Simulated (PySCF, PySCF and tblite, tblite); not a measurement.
# C6H10Cl+: a path driven as rotation about a bond, and NMR exchange

How fast is rotation about a bond in C6H10Cl+ (`C=C[C+](CC)CCl`), and when do the exchanging lines merge?

Computed with tblite 0.8.0 (tight binding) and PySCF 2.14.0 (DFT, with response routines of our own); each step states its level. Atoms count from 0 throughout.

### 1 The molecule as given

17 atoms, charge 1, multiplicity 1; geometry from: force field or distance geometry start.

Bonds of the start (Å): C0–C1 1.33, C0–H7 1.09, C0–H8 1.09, C1–C2 1.47, C1–H9 1.08, C2–C3 1.49, C2–C5 1.50, C3–C4 1.51, C3–H10 1.11, C3–H11 1.10, C4–H12 1.09, C4–H13 1.10, C4–H14 1.11, C5–Cl6 1.77, C5–H15 1.08, C5–H16 1.10.

### 2 GFN2-xTB relaxation, start minimum

The job: settings as JSON, then the geometry in Å.

```
{"job": {"xc": "GFN2-xTB", "basis": "xTB", "kind": "relax"}, "charge": 1, "multiplicity": 1}
C     -1.552600     1.749800    -0.039700
C     -1.454400     0.488400    -0.457800
C     -0.375900    -0.437700    -0.093800
C      0.677100    -0.107200     0.908600
C      1.889900     0.551000     0.292700
C     -0.331500    -1.765600    -0.787800
Cl    -1.232000    -2.971400     0.144800
H     -0.832200     2.234400     0.617700
H     -2.399000     2.354800    -0.358300
H     -2.229200     0.091900    -1.102700
H      0.996800    -1.040800     1.410700
H      0.275400     0.518500     1.716600
H      2.643800     0.757100     1.058800
H      2.349600    -0.089300    -0.480000
H      1.621300     1.513300    -0.183500
H     -0.760400    -1.721800    -1.778000
H      0.706300    -2.113400    -0.878300
```

Launch:

```
$ OMP_NUM_THREADS=1 python ens_run.py task.json out
```

One launch serves the whole session.

Output:

```text
step      E/eV     max force
  0    -597.99195    2.286
  1    -598.11529    1.225
  2    -598.15048    0.459
  3    -598.17410    0.540
  4    -598.19775    0.624
  5    -598.21895    0.602
  6    -598.24083    0.469
  7    -598.25938    0.335
  8    -598.27573    0.352
  9    -598.29495    0.459
 10    -598.31577    0.421
 11    -598.33026    0.290
 12    -598.34044    0.233
 13    -598.34714    0.259
 14    -598.35241    0.254
 15    -598.35645    0.164
 16    -598.35855    0.081
 17    -598.35956    0.067
 18    -598.36038    0.067
 19    -598.36114    0.076
 20    -598.36169    0.065
 21    -598.36214    0.059
 22    -598.36272    0.083
 23    -598.36367    0.092
 24    -598.36514    0.090
 25    -598.36697    0.105
 26    -598.36878    0.112
 27    -598.37041    0.095
 28    -598.37194    0.092
 29    -598.37334    0.080
 30    -598.37438    0.066
 31    -598.37501    0.057
 32    -598.37542    0.052
 33    -598.37579    0.051
 34    -598.37618    0.048
 35    -598.37664    0.062
 36    -598.37725    0.092
 37    -598.37808    0.106
 38    -598.37904    0.087
 39    -598.37995    0.079
 40    -598.38066    0.058
 41    -598.38128    0.054
 42    -598.38189    0.065
 43    -598.38242    0.058
 44    -598.38286    0.052
 45    -598.38331    0.055
 46    -598.38383    0.072
 47    -598.38436    0.066
 48    -598.38477    0.044
 49    -598.38500    0.033
 50    -598.38518    0.042
 51    -598.38542    0.050
 52    -598.38572    0.039
 53    -598.38596    0.050
 54    -598.38618    0.047
 55    -598.38636    0.035
 56    -598.38649    0.029
 57    -598.38657    0.020
 58    -598.38663    0.019
 59    -598.38668    0.020
 60    -598.38675    0.020
 61    -598.38680    0.017
 62    -598.38685    0.015
 63    -598.38688    0.015
 64    -598.38690    0.014
 65    -598.38693    0.013
 66    -598.38697    0.017
 67    -598.38704    0.027
 68    -598.38712    0.024
 69    -598.38718    0.021
 70    -598.38723    0.015
 71    -598.38726    0.018
 72    -598.38730    0.017
 73    -598.38734    0.015
 74    -598.38736    0.011
 75    -598.38738    0.009
 76    -598.38739    0.009
 77    -598.38740    0.009
 78    -598.38742    0.007
 79    -598.38743    0.007
 80    -598.38744    0.008
 81    -598.38745    0.012
 82    -598.38747    0.014
 83    -598.38749    0.011
 84    -598.38750    0.008
 85    -598.38751    0.008
 86    -598.38752    0.008
 87    -598.38753    0.007
 88    -598.38753    0.007
 89    -598.38754    0.007
 90    -598.38756    0.009
 91    -598.38758    0.012
 92    -598.38760    0.010
 93    -598.38761    0.007
 94    -598.38762    0.006
 95    -598.38763    0.007
 96    -598.38764    0.008
 97    -598.38765    0.006
 98    -598.38766    0.007
 99    -598.38767    0.007
100    -598.38768    0.008
101    -598.38769    0.008
102    -598.38770    0.007
103    -598.38770    0.006
104    -598.38771    0.006
105    -598.38771    0.004
106    -598.38772    0.004
107    -598.38772    0.003
```

Relaxing gained 0.396 eV and moved the atoms by 0.25 Å on average (rms).

### 3 Relaxed scan, rotation

The job: settings as JSON, then the geometry in Å.

```
{"job": {"xc": "GFN2-xTB", "basis": "xTB", "coordinate": [["t", [0, 1, 2, 3], 0.25], ["t", [0, 1, 2, 5], 0.25], ["t", [9, 1, 2, 3], 0.25], ["t", [9, 1, 2, 5], 0.25]], "kind": "drive"}, "charge": 1, "multiplicity": 1}
C     -1.549452     1.658498     0.054866
C     -1.337097     0.462315    -0.517975
C     -0.346751    -0.483352    -0.100516
C      0.665300    -0.177455     0.925608
C      1.804061     0.591422     0.212759
C     -0.239305    -1.758009    -0.832617
Cl    -1.417516    -2.377068     0.400272
H     -1.002658     2.009109     0.915064
H     -2.288859     2.333098    -0.345018
H     -1.939591     0.176244    -1.370772
H      1.085257    -1.090415     1.347151
H      0.268767     0.437322     1.731716
H      2.585731     0.790596     0.940040
H      2.226658     0.003899    -0.597031
H      1.448531     1.535572    -0.188265
H     -0.673278    -1.806152    -1.828073
H      0.703204    -2.293593    -0.757119
```

Output:

```text
point  coordinate     E/eV
  0    100.600     -598.36975
  1    115.200     -598.31142
  2    129.900     -598.21219
  3    145.200     -598.10869
  4    160.700     -598.05804
  5    176.300     -598.10407
  6    191.400     -598.16596
  7    206.400     -598.23151
  8    221.400     -598.29233
  9    236.200     -598.33622
 10    251.000     -598.35881
 11    265.900     -598.36775
```

The highest point is number 4, 7.2 kcal/mol above the first.

### 4 Nudged elastic band, leg 1

Changed since step 3:

```diff
@@ -1,2 +1,2 @@
-{"job": {"xc": "GFN2-xTB", "basis": "xTB", "coordinate": [["t", [0, 1, 2, 3], 0.25], ["t", [0, 1, 2, 5], 0.25], ["t", [9, 1, 2, 3], 0.25], ["t", [9, 1, 2, 5], 0.25]], "kind": "drive"}, "charge": 1, "multiplicity": 1}
+{"job": {"xc": "GFN2-xTB", "basis": "xTB", "kind": "neb"}, "charge": 1, "multiplicity": 1}
 C     -1.549452     1.658498     0.054866
```

Output:

```text
image   E - E0 / eV
  0       0.0000
  1       0.1148
  2       0.3292
  3       0.2853
  4       0.1463
  5       0.0458
  6       0.0186
```

The highest point is number 2, 7.6 kcal/mol above the first.

### 5 Saddle search, leg 1

The job: settings as JSON, then the geometry in Å.

```
{"job": {"xc": "GFN2-xTB", "basis": "xTB", "kind": "saddle"}, "charge": 1, "multiplicity": 1}
C     -1.455682     1.649332    -0.386475
C     -1.585435     0.365230    -0.096090
C     -0.443449    -0.567301     0.029272
C      0.606635    -0.267047     1.055328
C      1.788452     0.471992     0.409216
C     -0.118697    -1.484585    -1.084643
Cl    -1.086953    -2.409545     0.112023
H     -0.506664     2.115571    -0.584279
H     -2.322657     2.281205    -0.460187
H     -2.568695    -0.053196     0.066918
H      0.987886    -1.186787     1.501308
H      0.178676     0.348344     1.847297
H      2.511549     0.707392     1.184117
H      2.278717    -0.139203    -0.342329
H      1.473733     1.401673    -0.051399
H     -0.631209    -1.365695    -2.033689
H      0.893793    -1.867380    -1.166388
```

Output:

```text
step      E/eV     max force
  0    -598.05848   0.0353
  1    -598.05936   0.0701
  2    -598.05958   0.0336
  3    -598.05969   0.0279
  4    -598.06122   0.1085
  5    -598.06018   0.0176
  6    -598.06147   0.0203
  7    -598.06289   0.0442
  8    -598.06205   0.0131
  9    -598.06287   0.0163
 10    -598.06363   0.0177
 11    -598.06433   0.0124
 12    -598.06521   0.0227
 13    -598.06598   0.0262
 14    -598.06664   0.0259
 15    -598.06732   0.0393
 16    -598.06780   0.0278
 17    -598.06799   0.0316
 18    -598.06804   0.0037
lowest wavenumbers (cm-1): -157.5 69.8 177.6 189.3 208.2 243.4
```

Point group C1; 1 imaginary mode, 158i cm⁻¹, carried by H9, H7, C0, C1. Steps downhill from it reached both ends.

### 6 Shieldings, start: PBE0/pcSseg-1 in tetrahydrofuran

The job: settings as JSON, then the geometry in Å.

```
{"job": {"kind": "nmr", "xc": "PBE0", "basis": "pcSseg-1", "solvent": "tetrahydrofuran", "pop": false}, "charge": 1, "multiplicity": 1}
C     -1.549452     1.658498     0.054866
C     -1.337097     0.462315    -0.517975
C     -0.346751    -0.483352    -0.100516
C      0.665300    -0.177455     0.925608
C      1.804061     0.591422     0.212759
C     -0.239305    -1.758009    -0.832617
Cl    -1.417516    -2.377068     0.400272
H     -1.002658     2.009109     0.915064
H     -2.288859     2.333098    -0.345018
H     -1.939591     0.176244    -1.370772
H      1.085257    -1.090415     1.347151
H      0.268767     0.437322     1.731716
H      2.585731     0.790596     0.940040
H      2.226658     0.003899    -0.597031
H      1.448531     1.535572    -0.188265
H     -0.673278    -1.806152    -1.828073
H      0.703204    -2.293593    -0.757119
```

Output:

```text
coarse grid: 14344 points
cycle   1  E = -694.0306096539  dE =  9.409e-01  |g| = 3.963e-01  |ddm| = 3.616e+00
cycle   2  E = -693.9862102748  dE =  4.440e-02  |g| = 5.868e-01  |ddm| = 9.307e-01
cycle   3  E = -694.0703191592  dE = -8.411e-02  |g| = 7.315e-02  |ddm| = 5.374e-01
cycle   4  E = -694.0713173720  dE = -9.982e-04  |g| = 4.157e-02  |ddm| = 8.979e-02
cycle   5  E = -694.0717638743  dE = -4.465e-04  |g| = 5.105e-03  |ddm| = 3.310e-02
cycle   6  E = -694.0717690422  dE = -5.168e-06  |g| = 2.166e-03  |ddm| = 5.547e-03
final grid: 132720 points
cycle   7  E = -694.1132268786  dE = -4.812e-05  |g| = 6.988e-03  |ddm| = 3.289e-02
cycle   8  E = -694.1132265996  dE =  2.790e-07  |g| = 6.811e-03  |ddm| = 1.146e-02
cycle   9  E = -694.1132382943  dE = -1.169e-05  |g| = 1.213e-03  |ddm| = 6.166e-03
cycle  10  E = -694.1132386130  dE = -3.187e-07  |g| = 3.347e-04  |ddm| = 1.283e-03
cycle  11  E = -694.1132386399  dE = -2.691e-08  |g| = 1.055e-04  |ddm| = 3.196e-04
cycle  12  E = -694.1132386426  dE = -2.750e-09  |g| = 2.246e-05  |ddm| = 1.344e-04
cycle  13  E = -694.1132386428  dE = -1.328e-10  |g| = 5.887e-06  |ddm| = 2.845e-05
converged SCF energy = -694.1132386428

GIAO shielding tensors (ppm)
atom      isotropic    diamagn.    paramagn.     s11        s22        s33       span
  0 C        4.130     256.200    -252.070   -127.687    -33.883    173.959    301.646
  1 C       45.828     252.454    -206.625    -55.008     40.851    151.643    206.651
  2 C      -19.816     262.253    -282.070   -159.165    -51.531    151.247    310.413
  3 C      148.922     248.094     -99.172    122.685    157.230    166.852     44.167
  4 C      162.446     248.836     -86.390    137.261    162.463    187.615     50.354
  5 C      122.552     248.921    -126.369     99.043    119.753    148.859     49.815
  6 Cl     730.173    1145.793    -415.620    430.248    855.235    905.037    474.789
  7 H       22.928      31.328      -8.400     16.908     23.187     28.689     11.781
  8 H       23.160      27.099      -3.939     19.557     23.359     26.565      7.008
  9 H       24.449      30.616      -6.167     21.723     22.575     29.047      7.324
 10 H       28.713      30.085      -1.372     23.698     29.627     32.815      9.117
 11 H       27.555      31.014      -3.459     24.457     26.118     32.089      7.632
 12 H       29.436      28.135       1.300     25.451     25.952     36.903     11.452
 13 H       30.162      30.254      -0.092     25.373     29.463     35.650     10.276
 14 H       30.653      31.017      -0.364     25.963     29.612     36.382     10.419
 15 H       26.390      28.622      -2.232     22.543     23.944     32.684     10.141
 16 H       26.313      28.669      -2.356     23.048     24.338     31.553      8.505
```

It took 20 s on 1 thread of AMD EPYC 7B13, shared host; peak memory 1 GiB.

This run: HOMO -9.63 eV, LUMO -4.53 eV.

(Part 1 of 2 ends here.)
